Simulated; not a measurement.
# Monolayer Mo2CO2 (M2XT2-fcc type, a generated structure): what a tunnelling microscope would see, part 2 of 3

Aim: relax monolayer Mo2CO2 (M2XT2-fcc type, a generated structure), then simulate its STM images at several biases.

DFT PBE+D3(BJ), scalar-relativistic, plane waves, PAW. Earlier steps stand in the parts before.

### 4 Relaxing the atoms

File input.yaml:

```yaml
crystal:
  lattice:
    - [3.073963063, 0.0, 0.0]
    - [-1.5369815315, 2.6621301028, 0.0]
    - [0.0, 0.0, 24.483824763]
  atoms:
    - { symbol: Mo, position: [0.3333333333, 0.6666666667, 0.5456454702] }
    - { symbol: Mo, position: [0.6666666667, 0.3333333333, 0.4543545253] }
    - { symbol: C, position: [0.0, 0.0, 0.5000000014] }
    - { symbol: O, position: [0.6666666667, 0.3333333333, 0.5915670817] }
    - { symbol: O, position: [0.3333333333, 0.6666666667, 0.4084329183] }
basis:
  ecutwfc: 420.0
  fft_grid_basis: typed
kpoints:
  mp_grid: { grid: [12, 12, 1] }
hamiltonian:
  xc: pbe
  dispersion: d3bj
  pseudopotentials: { kind: paw }
scf:
  occupations: { method: gaussian, width: 0.05 }
output:
  forces: true
  eigenvalues: true
efield:
  axis: 3
  dipole_correction: true
  ramp_width: 0.04
relax:
  adjacent_minimum: "off"
  f_tol: 0.04
  max_steps: 40
```

Run with:

```sh
dft run input.yaml --threads 1 --pin off --max-ram 2211MiB --backend cpu --events-out ev --progress --plain --runs-dir out
```

The program printed:

```text
Warning: RAYON_NUM_THREADS=1 ignored (pool sized by the plan → 1); use --threads N
Engine: dft, aarch64-unknown-linux-gnu
Pseudopotentials: kind: paw
Pseudopotential: Mo, paw, valence charge 14, recommended cutoff 420 eV (normal), Mo.paw
Pseudopotential: C, paw, valence charge 4, recommended cutoff 420 eV (normal), C.paw
Pseudopotential: O, paw, valence charge 6, recommended cutoff 420 eV (normal), O.paw
Functional definition: PBE
  parameter kappa = 0.804
  parameter beta = 0.06672455060314922
  exchange = pbe_x(kappa = kappa, mu = beta*pi^2/3)
  correlation = pbe_c(beta = beta)
Crystal: 5 atoms, lattice volume = 200.358 Å³
Basis set: ecut = 420 eV, 3873 PW (Γ), exchange–correlation on 48×48×360 points (8 copies of the dense FFT grid, shifted against one another)
Bands: 27, of which v1, the nominal top of the filled ones, is band 22 counted from 1 (21 counted from 0)
Symmetry: 6 space group operations
k-points: 19 of 144 (time reversal used)
Non-local potential: Mo, projectors of the file, l = 0: 3, l = 1: 2, l = 2: 2, l = 3: 1
Non-local potential: C, projectors of the file, l = 0: 2, l = 1: 2, l = 2: 1
Non-local potential: O, projectors of the file, l = 0: 2, l = 1: 2, l = 2: 1
PAW form: soft (Blöchl's): semilocal exchange-correlation on the pseudo side does not see the compensation charge
PAW one-centre angular grid: Mo, 590 points (default); XC on 64 Gauss nodes
PAW one-centre angular grid: C, 110 points (default); XC on 64 Gauss nodes
PAW one-centre angular grid: O, 110 points (default); XC on 64 Gauss nodes
Initial density: superposition of atomic densities (neutral atoms: chi_scale 0, normalization atom), corrected by the library's trained network
Initial wavefunctions: pseudopotential atomic-orbital guess
Functional: x = pbe(κ = 0.804, μ = 0.2195149727645171), c = pbe(β = 0.06672455060314922)
SCF iter   1: F=—  HF=-11298.635253 eV  |F-HF|=—  |Δ(HF+E_count)|=         —  Δρ=7.51e-3  dr2=1.18e-1  ethr=1.77e-3  p=-0.000 e·Å  D=-2.35e-8 V/Å  ΔV_dip=0.00 eV  dr2_dipole=2.33e-8  V_vac-E_F(+/−)=5.99/5.99 eV  ⟨swp⟩=10.5  Hψ=3202  notcnv=0
efield: sawtooth ramp at fractional position 0.9800 (placed from the atoms, in the widest stretch of the axis that holds none; the zero of the levels goes with the place), width 0.0400; the density the first Hamiltonian is built on has a dipole p = -0.000 e·Å; the dipole correction subtracts the counter field D = -2.35e-8 V/Å, which shifts the + side's vacuum level by +0.00 eV against the − side's; the planar-averaged density in the ramp window peaks in size at 3.2e-6 e/Å³
preconditioner: auto → LDOS  [insulator: Δε(μ)=0.222 eV  Ē_g=8.597 eV  σ=0.050 eV  W_gap=0.62  n_scr=16 (ndim 8)  ℏωp=13.9 eV  f_vac=0.713  D(μ)=2.57/eV (n_scr^D=10)  ε∞_Penn≈3.6  β→1.0]
SCF iter   2: F=—  HF=-11298.627225 eV  |F-HF|=—  |Δ(HF+E_count)|=   8.03e-3  Δρ=6.18e-3  dr2=7.53e-2  ethr=2.68e-4  p=-0.000 e·Å  D=-2.81e-5 V/Å  ΔV_dip=0.00 eV  dr2_dipole=6.64e-9  V_vac-E_F(+/−)=6.39/6.39 eV  ⟨swp⟩=3.3  Hψ=1253  notcnv=0  defer=12
SCF iter   3: F=—  HF=-11298.613943 eV  |F-HF|=—  |Δ(HF+E_count)|=   1.33e-2  Δρ=1.15e-3  dr2=2.41e-3  ethr=1.71e-4  p=-0.000 e·Å  D=-5.13e-6 V/Å  ΔV_dip=0.00 eV  dr2_dipole=1.02e-8  V_vac-E_F(+/−)=6.30/6.30 eV  ⟨swp⟩=2.1  Hψ=843  notcnv=0  defer=12
SCF iter   4: F=—  HF=-11298.613687 eV  |F-HF|=—  |Δ(HF+E_count)|=   2.56e-4  Δρ=1.69e-4  dr2=4.71e-5  ethr=5.49e-6  p=-0.000 e·Å  D=-1.53e-6 V/Å  ΔV_dip=0.00 eV  dr2_dipole=1.59e-10  V_vac-E_F(+/−)=6.31/6.31 eV  ⟨swp⟩=2.9  Hψ=899  notcnv=0  defer=12
iter 5 did not close the SCF: its close was put off for the readings that it lacked (scf_convergence_deferred on its scf_iter line)
SCF iter   5: F=-11298.613726 eV  HF=-11298.613726 eV  |F-HF|=4.30e-8  |Δ(HF+E_count)|=   3.92e-5  Δρ=5.40e-5  dr2=8.30e-6  ethr=1.07e-7  p=0.000 e·Å  D=4.76e-8 V/Å  ΔV_dip=-0.00 eV  dr2_dipole=1.52e-10  V_vac-E_F(+/−)=6.30/6.30 eV  ⟨swp⟩=3.2  Hψ=1116  notcnv=0  defer=12
SCF iter   6: F=-11298.613731 eV  HF=-11298.613729 eV  |F-HF|=1.89e-6  |Δ(HF+E_count)|=   3.05e-6  Δρ=1.64e-5  dr2=3.04e-7  ethr=1.89e-8  p=-0.000 e·Å  D=-1.58e-7 V/Å  ΔV_dip=0.00 eV  dr2_dipole=4.44e-12  V_vac-E_F(+/−)=6.30/6.30 eV  ⟨swp⟩=7.7  Hψ=2614  notcnv=0
SCF 1 converged in 6 iterations: F = -11298.613731 eV  dr2 = 3.04e-7
relax step   1: F+E_penalty+E_count = -11298.61373081 eV  Δ(F+E_penalty+E_count) = +0.000e0 eV  max|allowed force component| = 4.970e-5 eV/Å  Δτ_max = 0.0000 Å  (6 SCF iters, dr2 threshold 4.00e-5 eV, accepted)
Initial density: handed on by an earlier stage of this run
Initial wavefunctions: those handed on with the density
iter 1 solved again at ethr=6.93e-10 eV; its pass at ethr=3.10e-3 eV (dr2=3.05e-7 eV) is discarded
SCF iter   1: F=—  HF=-11298.613716 eV  |F-HF|=—  |Δ(HF+E_count)|=         —  Δρ=1.64e-5  dr2=3.05e-7  ethr=6.93e-10  p=-0.000 e·Å  D=-1.58e-7 V/Å  ΔV_dip=0.00 eV  dr2_dipole=4.43e-12  V_vac-E_F(+/−)=6.30/6.30 eV  ⟨swp⟩=1.1  Hψ=1483  notcnv=0
efield: sawtooth ramp at fractional position 0.9800 (handed on by an earlier solve), width 0.0400; the density the first Hamiltonian is built on has a dipole p = -0.000 e·Å; the dipole correction subtracts the counter field D = -1.58e-7 V/Å, which shifts the + side's vacuum level by +0.00 eV against the − side's; the planar-averaged density in the ramp window peaks in size at 4.2e-6 e/Å³
preconditioner: auto → LDOS  [insulator: Δε(μ)=0.164 eV  Ē_g=8.499 eV  σ=0.050 eV  W_gap=0.55  n_scr=16 (ndim 8)  ℏωp=13.9 eV  f_vac=0.711  D(μ)=2.37/eV (n_scr^D=10)  ε∞_Penn≈3.7  β→1.0]
SCF iter   2: F=—  HF=-11298.613731 eV  |F-HF|=—  |Δ(HF+E_count)|=   1.46e-5  Δρ=8.18e-6  dr2=2.40e-7  ethr=6.93e-10  p=0.000 e·Å  D=1.46e-7 V/Å  ΔV_dip=-0.00 eV  dr2_dipole=2.86e-11  V_vac-E_F(+/−)=6.30/6.30 eV  ⟨swp⟩=2.3  Hψ=890  notcnv=0
SCF iter   3: F=-11298.613731 eV  HF=-11298.613731 eV  |F-HF|=8.66e-8  |Δ(HF+E_count)|=   1.03e-9  Δρ=3.46e-6  dr2=3.72e-8  ethr=2.27e-10  p=-0.000 e·Å  D=-1.82e-7 V/Å  ΔV_dip=0.00 eV  dr2_dipole=1.02e-12  V_vac-E_F(+/−)=6.30/6.30 eV  ⟨swp⟩=3.7  Hψ=2511  notcnv=0
SCF 2 converged in 3 iterations: F = -11298.613731 eV  dr2 = 3.72e-8
relax step   2: F+E_penalty+E_count = -11298.61373090 eV  Δ(F+E_penalty+E_count) = -9.532e-8 eV  max|allowed force component| = 1.561e-4 eV/Å  Δτ_max = 0.0000 Å  (3 SCF iters, accepted)
SCF converged after 3 iterations
Free energy (F): -11298.613731 eV
Harris-Foulkes:  -11298.613731 eV  (|F-HF|=8.66e-8)
Internal energy: -11298.610773 eV  (E = F + TS)
E sigma→0 (E₀):  -11298.612252 eV
Entropy (-TS):   -0.002958 eV (-0.592 meV/atom)
Fermi energy:    -0.367992 eV
Dipole field:    D = 0.000001 V/Å  (p = 0.000001 e·Å, saw-weighted, corrected)
Work function:   Φ+ = 6.3036 eV   Φ− = 6.3037 eV
Levels:          The Fermi level and band energies are counted from a zero that moves with the ramp; work functions are not
--- Per-component energies (eV) ---
  E_band       = -904.079361
  E_kinetic    = 1321.471658
  E_local      = -55807.419526  (includes V_loc(G=0)·N_el)
  E_nonlocal   = 405.240539
  E_hartree    = 27122.929743
  E_xc         = -563.247808
  E_vxc        = -706.770032  (∫ρ·V_xc dr)
  E_paw        = -6815.321235  (= ΣΔE_a)
  E_vpaw       = -362.449297  (= ΣTr[D̂ρ^β])
  E_aug_tail   = 0.004840  (compensation charges beyond the density's cutoff)
  E_efield     = 0.000000  (sawtooth field / dipole correction)
  E_vefield    = 0.000000  (∫n·V_field dr)
  E_ewald      = 23038.962169
  E_disp       = -1.231155  (pairwise vdW)
  E_smearing   = -0.002958  (= −TS)
  E_closure    = -0.000000  (closes the sum)
  Σ components = -11298.613731   (vs F -11298.613731, Δ=0.00e0)
--- Forces (eV/Å), atoms counted from 1 ---
  atom   1  Mo     0.00000000     0.00000000    -0.00015140
  atom   2  Mo     0.00000000     0.00000000     0.00015655
  atom   3  C      0.00000000     0.00000000    -0.00000065
  atom   4  O      0.00000000    -0.00000000    -0.00002360
  atom   5  O      0.00000000     0.00000000     0.00002133
  max |Σ_I F_I| component: 2.24e-6 eV/Å
--- Band table (eV; the first three rows and the last of 19) ---
  k-point 0: bands = ["-62.9350", "-62.8243", "-37.3538", "-36.7704", "-36.7704", "-36.7317", "-36.6752", "-36.6752", "-19.4171", "-19.2486", "-13.0665", "-8.2695", "-7.3168", "-7.3168", "-5.5286", "-5.5286", "-5.1434", "-2.8154", "-2.7377", "-2.7377", "-2.6616", "-2.6616", "-1.0162", "-0.1117", "-0.1117", "1.4880", "1.5289"]
  k-point 1: bands = ["-62.9292", "-62.8218", "-37.3415", "-36.8401", "-36.7845", "-36.7143", "-36.7007", "-36.6783", "-19.3709", "-19.2237", "-13.0871", "-8.1465", "-7.2969", "-7.2241", "-5.7363", "-5.4792", "-4.9956", "-3.6401", "-3.4317", "-2.7021", "-2.2293", "-1.9699", "-0.9545", "-0.0138", "0.0305", "1.4596", "1.5655"]
  k-point 2: bands = ["-62.9132", "-62.8154", "-37.3102", "-36.9693", "-36.8206", "-36.8036", "-36.6895", "-36.6891", "-19.2563", "-19.1614", "-13.1124", "-7.8269", "-7.2002", "-6.9882", "-6.1119", "-5.3882", "-4.7465", "-4.6191", "-3.9572", "-2.8443", "-2.2447", "-1.4408", "-0.5277", "0.2387", "0.3553", "1.4062", "1.6268"]
  k-point 18: bands = ["-62.8100", "-62.8100", "-37.2551", "-37.2551", "-37.2455", "-36.9755", "-36.7938", "-36.7938", "-18.9150", "-18.9150", "-12.7271", "-7.1431", "-7.1431", "-6.4323", "-6.2634", "-5.6651", "-4.8073", "-4.8073", "-4.4298", "-4.4298", "-0.9945", "-0.8538", "-0.8538", "1.0949", "1.0949", "1.7153", "3.8187"]
--- Relaxed structure (2 steps of the walk, 2 accepted, 0 SCFs on fresh bases) ---
  F+E_penalty+E_count = -11298.61373090 eV   max|allowed force component| = 1.561e-4 eV/Å
  atoms:
    - { symbol: Mo, position: [0.33333333333333337, 0.6666666666666667, 0.5456454702] }
    - { symbol: Mo, position: [0.6666666666666666, 0.33333333333333337, 0.4543545253] }
    - { symbol: C, position: [0.0, 0.0, 0.5000000014] }
    - { symbol: O, position: [0.6666666666666666, 0.33333333333333337, 0.5915670817] }
    - { symbol: O, position: [0.33333333333333337, 0.6666666666666667, 0.4084329183] }
```

Wall time 32 s (1 thread of Arm Neoverse N1, shared host); peak memory 0.43 GiB.

Relaxation path:

| step | E - E(step 1) (eV/cell) | largest force component (eV/Å) |
| --- | --- | --- |
| 1 | 0.0000 | 0.0001 |
| 2 | 0.0000 | 0.0002 |

Step 1 is the start.

From the log: work function 6.30 eV.

[end of part 2 of 3]
